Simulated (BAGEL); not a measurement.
**CH5GaN2O (SMILES C=[N][Ga]([NH2])[OH]): RASCI/6-31G(d,p) (density fitting with svp-jkfit, spherical functions, max holes 2, max particles 1, ras first 28, ras sizes (3, 5, 5))**

What is the energy change on altering one bond length of CH5GaN2O at RASCI/6-31G** (density fitting with svp-jkfit, spherical functions, max holes 2, max particles 1, ras first 28, ras sizes (3, 5, 5))? 

The calculation is run with BAGEL 1.2.2.

4 further runs of the same task are left out: 3 that didn't finish, 1 set aside as unsound or not needed.

### Step 1. The system as given

The species is CH5GaN2O (10 atoms), meant as a singlet with charge 0. As SMILES, `C=[N][Ga]([NH2])[OH]`. Geometry: a GFN2-xTB relaxation, a rough one for these elements and not checked as a minimum. This is one conformer, not always the lowest.

Bond lengths: C1–N2 1.253 Å, N2–Ga3 1.909 Å, Ga3–N4 1.845 Å, Ga3–O5 1.750 Å, C1–H6 1.096 Å, C1–H7 1.092 Å, N4–H8 1.012 Å, N4–H9 1.014 Å, O5–H10 0.954 Å. Some angles: C1–N2–Ga3 120.6°, N2–Ga3–N4 120.0°, N2–Ga3–O5 116.5°, N4–Ga3–O5 123.1°, N2–C1–H6 125.9°, N2–C1–H7 118.4°, Ga3–N4–H8 116.9°, Ga3–N4–H9 119.3°, Ga3–O5–H10 128.3°, H6–C1–H7 115.7°.

### Step 2. The energy at RASCI/6-31G(d,p) (density fitting with svp-jkfit, spherical functions, max holes 2, max particles 1, ras first 28, ras sizes (3, 5, 5))

Contents of calc.json:

```json
{ "bagel": [

{
  "title": "molecule",
  "basis": "6-31gss.json",
  "df_basis": "svp-jkfit",
  "angstrom": true,
  "geometry": [
    { "atom": "C", "xyz": [   -0.060670,    1.604760,    1.614360 ] },
    { "atom": "N", "xyz": [   -0.437210,    0.444690,    1.327080 ] },
    { "atom": "Ga", "xyz": [    0.021740,   -0.339570,   -0.351440 ] },
    { "atom": "N", "xyz": [   -0.696550,   -1.967670,   -0.837040 ] },
    { "atom": "O", "xyz": [    0.999920,    0.633290,   -1.427960 ] },
    { "atom": "H", "xyz": [    0.541580,    2.261970,    0.976390 ] },
    { "atom": "H", "xyz": [   -0.346160,    2.018660,    2.583420 ] },
    { "atom": "H", "xyz": [   -1.098810,   -2.529810,   -0.097460 ] },
    { "atom": "H", "xyz": [   -0.172940,   -2.575360,   -1.457570 ] },
    { "atom": "H", "xyz": [    1.249090,    0.449040,   -2.329780 ] }
  ]
},
{ "title": "hf" },
{ "title": "ras", "nstate": 3, "active": [[28, 29, 30], [31, 32, 33, 34, 35], [36, 37, 38, 39, 40]], "max_holes": 2, "max_particles": 1, "thresh": 1.0e-7 }

]}
```

The basis set 6-31G** is read from a file made from the Basis Set Exchange's data (not shown).

The run is started by

```bash
$ BAGEL_NUM_THREADS=1 BAGEL calc.json > calc.out
```

Standard output:

```text
* using 1 threads per process

  ===============================================================
  ===============================================================

  *** Geometry ***

  { "atom" : "C", "xyz" : [     -0.114650,      3.032557,      3.050698 ] },
  { "atom" : "N", "xyz" : [     -0.826207,      0.840342,      2.507818 ] },
  { "atom" : "Ga", "xyz" : [      0.041083,     -0.641694,     -0.664125 ] },
[... 6 lines of this table left out ...]
  { "atom" : "H", "xyz" : [      2.360438,      0.848563,     -4.402646 ] },

  Number of auxiliary basis functions:      662

  Since a DF basis is specified, we compute 2- and 3-index integrals:
    o Being stored without compression. Storage requirement is 0.068 GB

  Number of basis functions:      113
  Number of electrons      :       64

    * METHOD: MOLECULE                             2.87

  *** RHF ***

  === Nuclear Repulsion ===
   354.8167296700

      * DIIS with orbital gradients will be used.

  === RHF iteration (6-31gss.json) ===
      0      -2147.15747371          0.02095073           1.32
      1      -2147.38837985          0.01381006           0.99
      2      -2147.53445815          0.00132197           0.57
[... 12 lines of this table left out ...]
     15      -2147.53658762          0.00000001           0.59
    * SCF iteration converged.

    * Permanent dipole moment:
           (   -0.527506,     0.351471,     0.460673) a.u.

    * METHOD: HF                                  16.59

  ---------------------------
        RASCI calculation
  ---------------------------

 o Restricted Active Spaces:
   - RAS1 -> 3
   - RAS2 -> 5
   - RAS3 -> 5

 o Constructing all possible strings with up to 2 holes and 1 particles
   - alpha strings: 380
   - beta strings: 380

[... 167 lines left out ...]
     14  0 *   -2147.54509034     2.63e-08      0.19
     14  1 *   -2147.36865785     5.63e-08      0.00
     14  2     -2147.29239558     4.77e-07      0.00
                 * taskaa                                      0.01
                 * taskbb                                      0.03
                 * taskab                                      0.14

     15  0 *   -2147.54509034     2.63e-08      0.40
     15  1 *   -2147.36865785     5.62e-08      0.00
     15  2     -2147.29239559     1.96e-07      0.00
                 * taskaa                                      0.01
                 * taskbb                                      0.05
                 * taskab                                      0.24

     16  0 *   -2147.54509034     2.63e-08      0.31
     16  1 *   -2147.36865785     5.60e-08      0.00
     16  2 *   -2147.29239559     8.06e-08      0.00

     * ci vector   0, <S^2> = 0.0000, E =    -2147.54509034
       222-22...-.....    -0.9942186142

     * ci vector   1, <S^2> = -0.0000, E =    -2147.36865785
       222-2b...-.a...    -0.4706963452
       222-2a...-.b...    -0.4706963452
       222-2b.a.-.....    -0.3284287732
       222-2a.b.-.....    -0.3284287732
       222-2ba..-.....     0.3086220156
       222-2ab..-.....     0.3086220156
       222-2b...-a....     0.1910437298
       222-2a...-b....     0.1910437297
       222-2b...-..a..    -0.0969337969
       222-2a...-..b..    -0.0969337968
       222-2b..a-.....     0.0861759545
       222-2a..b-.....     0.0861759544
       222-2b...-...a.     0.0555840903
       222-2a...-...b.     0.0555840903

     * ci vector   2, <S^2> = 0.0000, E =    -2147.29239559
       222-2ab..-.....    -0.4488529584
       222-2ba..-.....    -0.4488529518
       222-2b.a.-.....    -0.3120394965
       222-2a.b.-.....    -0.3120394891
       222-b2a..-.....    -0.2590231256
       222-a2b..-.....    -0.2590231251
       222-a2.b.-.....    -0.2084264348
       222-b2.a.-.....    -0.2084264341
       222-2a...-b....    -0.1423155909
       222-2b...-a....    -0.1423155861
       222-2b..a-.....     0.1225297008
       222-2a..b-.....     0.1225296987
       222-2b...-.a...    -0.1084260992
       222-2a...-.b...    -0.1084260870
       222-a2..b-.....     0.0675892938
       222-b2..a-.....     0.0675892936
       222-.22..-.....     0.0635347014
       222-a2...-b....     0.0623494466
       222-b2...-a....     0.0623494462
       222-b2...-.a...     0.0557371102
       222-a2...-.b...     0.0557371092

    * METHOD: RAS                                 11.16

  ===============================================================
```

It took 32 s on 1 thread of Intel Xeon at 2.50GHz (Skylake/Cascade Lake), shared host; peak memory 0.24 GiB.

The roots found:

| excited state | energy (eV) |
| --- | --- |
| 1 | 4.801 |
| 2 | 6.876 |

### Step 3. The distorted shape

Contents of input.json:

```json
{ "bagel" : [

{
  "title" : "molecule",
  "basis" : "6-31gss.json",
  "df_basis" : "svp-jkfit",
  "angstrom" : true,
  "geometry" : [
    { "atom" : "C", "xyz" : [      -0.098331,       1.488731,       1.585627 ] },
    { "atom" : "N", "xyz" : [      -0.437210,       0.444690,       1.327080 ] },
    { "atom" : "Ga", "xyz" : [       0.021740,      -0.339570,      -0.351440 ] },
    { "atom" : "N", "xyz" : [      -0.696550,      -1.967670,      -0.837040 ] },
    { "atom" : "O", "xyz" : [       0.999920,       0.633290,      -1.427960 ] },
    { "atom" : "H", "xyz" : [       0.503919,       2.145941,       0.947657 ] },
    { "atom" : "H", "xyz" : [      -0.383821,       1.902631,       2.554687 ] },
    { "atom" : "H", "xyz" : [      -1.098810,      -2.529810,      -0.097460 ] },
    { "atom" : "H", "xyz" : [      -0.172940,      -2.575360,      -1.457570 ] },
    { "atom" : "H", "xyz" : [       1.249090,       0.449040,      -2.329780 ] }
  ]
},

{ "title" : "hf" },

{ "title" : "ras", "nstate" : 3, "active" : [[28, 29, 30], [31, 32, 33, 34, 35], [36, 37, 38, 39, 40]], "max_holes" : 2, "max_particles" : 1, "thresh" : 1.0e-7 }

]}
```

The basis set 6-31G** is read from a file made from the Basis Set Exchange's data (not shown).

The run is started by

```bash
$ BAGEL_NUM_THREADS=1 BAGEL input.json > input.out
```

Standard output:

```text
* using 1 threads per process

  ===============================================================
  ===============================================================

  *** Geometry ***

  { "atom" : "C", "xyz" : [     -0.185819,      2.813294,      2.996401 ] },
  { "atom" : "N", "xyz" : [     -0.826207,      0.840342,      2.507818 ] },
  { "atom" : "Ga", "xyz" : [      0.041083,     -0.641694,     -0.664125 ] },
[... 6 lines of this table left out ...]
  { "atom" : "H", "xyz" : [      2.360438,      0.848563,     -4.402646 ] },

  Number of auxiliary basis functions:      662

  Since a DF basis is specified, we compute 2- and 3-index integrals:
    o Being stored without compression. Storage requirement is 0.068 GB

  Number of basis functions:      113
  Number of electrons      :       64

    * METHOD: MOLECULE                             2.68

  *** RHF ***

  === Nuclear Repulsion ===
   359.0472315817

      * DIIS with orbital gradients will be used.

  === RHF iteration (6-31gss.json) ===
      0      -2147.11966043          0.02129023           1.12
      1      -2147.36325993          0.01363818           0.56
      2      -2147.50364355          0.00127265           0.86
[... 11 lines of this table left out ...]
     14      -2147.50542541          0.00000001           0.65
    * SCF iteration converged.

    * Permanent dipole moment:
           (   -0.490287,     0.528206,     0.545410) a.u.

    * METHOD: HF                                  15.03

  ---------------------------
        RASCI calculation
  ---------------------------

 o Restricted Active Spaces:
   - RAS1 -> 3
   - RAS2 -> 5
   - RAS3 -> 5

 o Constructing all possible strings with up to 2 holes and 1 particles
   - alpha strings: 380
   - beta strings: 380

[... 143 lines left out ...]
     11  0 *   -2147.51043031     9.73e-08      0.35
     11  1 *   -2147.31167661     9.58e-08      0.00
     11  2     -2147.27095778     2.75e-07      0.00
                 * taskaa                                      0.03
                 * taskbb                                      0.05
                 * taskab                                      0.26

     12  0 *   -2147.51043031     9.66e-08      0.44
     12  1 *   -2147.31167661     9.58e-08      0.00
     12  2     -2147.27095778     1.10e-07      0.00
                 * taskaa                                      0.02
                 * taskbb                                      0.09
                 * taskab                                      0.26

     13  0 *   -2147.51043031     9.65e-08      0.39
     13  1 *   -2147.31167661     9.49e-08      0.00
     13  2 *   -2147.27095778     4.31e-08      0.00

     * ci vector   0, <S^2> = -0.0000, E =    -2147.51043031
       222-22...-.....     0.9969537835

     * ci vector   1, <S^2> = 0.0000, E =    -2147.31167661
       222-2b...-.a...    -0.5014190968
       222-2a...-.b...    -0.5014190968
       222-2ba..-.....    -0.3339496833
       222-2ab..-.....    -0.3339496833
       222-2b.a.-.....     0.3163625049
       222-2a.b.-.....     0.3163625049
       222-2b...-..a..     0.1215485956
       222-2a...-..b..     0.1215485956
       222-2b...-...a.    -0.0800174730
       222-2a...-...b.    -0.0800174730
       222-2a...-b....     0.0671768452
       222-2b...-a....     0.0671768452

     * ci vector   2, <S^2> = 0.0000, E =    -2147.27095778
       222-2ab..-.....     0.4919026397
       222-2ba..-.....     0.4919026397
       222-2b.a.-.....     0.3717130639
       222-2a.b.-.....     0.3717130639
       222-2a...-b....    -0.2360408835
       222-2b...-a....    -0.2360408835
       222-2a..b-.....    -0.1304012523
       222-2b..a-.....    -0.1304012523
       222-2b...-.a...    -0.1069613729
       222-2a...-.b...    -0.1069613729
       222-2b...-..a..     0.0772883253
       222-2a...-..b..     0.0772883253
       222-a2.b.-.....    -0.0524774545
       222-b2.a.-.....    -0.0524774545
       222-a2b..-.....    -0.0508948409
       222-b2a..-.....    -0.0508948409

    * METHOD: RAS                                 11.78

  ===============================================================
```

Run time: 31 s. Hardware: 1 thread of Intel Xeon at 2.50GHz (Skylake/Cascade Lake), shared host; peak memory 0.24 GiB.

The roots found:

```csv
excited state,energy (eV)
1,5.408
2,6.516
```

### Step 4. Summary of results

At RASCI/6-31G** (density fitting with svp-jkfit, spherical functions, max holes 2, max particles 1, ras first 28, ras sizes (3, 5, 5)):

| quantity | value |
| --- | --- |
| first shape: energy of the lowest of 3 roots | -2147.54509 Eh |
| first shape: lowest excitation energy | 4.80 eV |
| distorted shape: energy of the lowest of 3 roots | -2147.51043 Eh |
| distorted shape: lowest excitation energy | 5.41 eV |
| energy change with the C1–N2 bond shortened from 1.253 to 1.128 Å | 0.943 eV |

What this shows: With the C1–N2 bond shortened from 1.253 to 1.128 Å the energy rises by 0.94 eV (91.0 kJ/mol). The first shape isn't relaxed at this level, so the change isn't measured from a minimum.
